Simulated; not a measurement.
# Zincblende HgTe, cell of 2 atoms

Aim: the perfect cell at several levels of theory (PBEsol, HSE06 and r²SCAN), as the reference that defects and stacks are counted from.

All numbers are computed with an electronic-structure code (PAW, plane waves).

## Step 1: Starting point

2 atoms (1 Hg, 1 Te); a = 4.603 Å, b = 4.603 Å, c = 4.603 Å, α = 60.00°, β = 60.00°, γ = 60.00°.

Steps to follow: (2) PBEsol single point at a 6×6×6 mesh, on 7 threads of Arm Neoverse-V2; (3) HSE06 single point at a 6×6×6 mesh, on 7 threads of Arm Neoverse-V2; (4) r²SCAN single point at a 6×6×6 mesh, on 7 threads of Arm Neoverse-V2.

## Step 2: PBEsol on the given atoms

in.yaml reads:

```yaml
crystal:
  lattice:
    - [0.000000, 3.255103, 3.255103]
    - [3.255103, 0.000000, 3.255103]
    - [3.255103, 3.255103, 0.000000]
  atoms:
    - { symbol: Hg, position: [0.000000, 0.000000, 0.000000] }
    - { symbol: Te, position: [0.250000, 0.250000, 0.250000] }
kpoints:
  mp_grid: { grid: [6, 6, 6] }
  band_path: { path: [VBM, CBM], npoints: 2 }
hamiltonian:
  xc: pbesol
scf:
  occupations: { method: fermi_dirac, width: 0.01 }
output:
  forces: true
  eigenvalues: true
  stress: true
  populations: true
```

From the report of the run (the log itself wasn't saved):

```csv
item,value
plane waves,1363
k points,16
bands,22
electrons,36
SCF iterations,6
free energy (eV),-20569.8025
E at zero smearing (eV),-20569.8025
Fermi energy (eV),8.257
largest force (eV/Å),0.000 on atom 1
pressure (GPa),0.05
```

Run time: 1.4 s. Hardware: 7 threads of Arm Neoverse-V2, shared host; peak memory 0.56 GiB.

Levels at the Fermi energy are partly filled, so no gap is read here.

Between the zone's band edges, which the band path joins, the gap is 0.000 eV.

## Step 3: HSE06 on the same atoms

Changes to in.yaml since step 2:

```diff
@@ -12,3 +12,3 @@
 hamiltonian:
-  xc: pbesol
+  xc: hse06
 scf:
@@ -18,3 +18,2 @@
   eigenvalues: true
-  stress: true
   populations: true
```

From the report of the run (the log itself wasn't saved):

```csv
item,value
plane waves,1363
k points,16
bands,22
electrons,36
SCF iterations,16
outer exchange loops,2
free energy (eV),-20801.5587
E at zero smearing (eV),-20801.5586
Fermi energy (eV),7.969
largest force (eV/Å),0.000 on atom 1
```

Wall time 2.2 min (7 threads of Arm Neoverse-V2, shared host); peak memory 2.4 GiB.

Filled bands differ in number between k points, as in a metal.

Some levels are filled in part, so no gap can be read from this run.

Between the zone's band edges, which the band path joins, the gap is 0.000 eV.

## Step 4: r²SCAN single point

Changes to in.yaml since step 3:

```diff
@@ -12,3 +12,3 @@
 hamiltonian:
-  xc: hse06
+  xc: r2scan
 scf:
```

The log of this run was not kept. Its report gave:

```csv
item,value
plane waves,1807
k points,16
bands,22
electrons,36
SCF iterations,6
free energy (eV),-20823.0255
E at zero smearing (eV),-20823.0254
Fermi energy (eV),8.167
largest force (eV/Å),0.000 on atom 1
```

It took 2.2 s on 7 threads of Arm Neoverse-V2, shared host; peak memory 0.73 GiB.

Some levels are filled in part, so no gap can be read from this run.

Between the zone's band edges, which the band path joins, the gap is 0.000 eV.

## Step 5: Outcome

```
 level                     time  gap over the zone (eV)  energy (eV/atom)  pressure (GPa)
PBEsol    1.4 s (7 CPU threads)                    0.00       -10284.9012            0.05
 HSE06  2.2 min (7 CPU threads)                    0.00       -10400.7793               -
r²SCAN    2.2 s (7 CPU threads)                    0.00       -10411.5127               -
```

**In words.** No level run gives a gap: levels at the Fermi energy are partly filled.
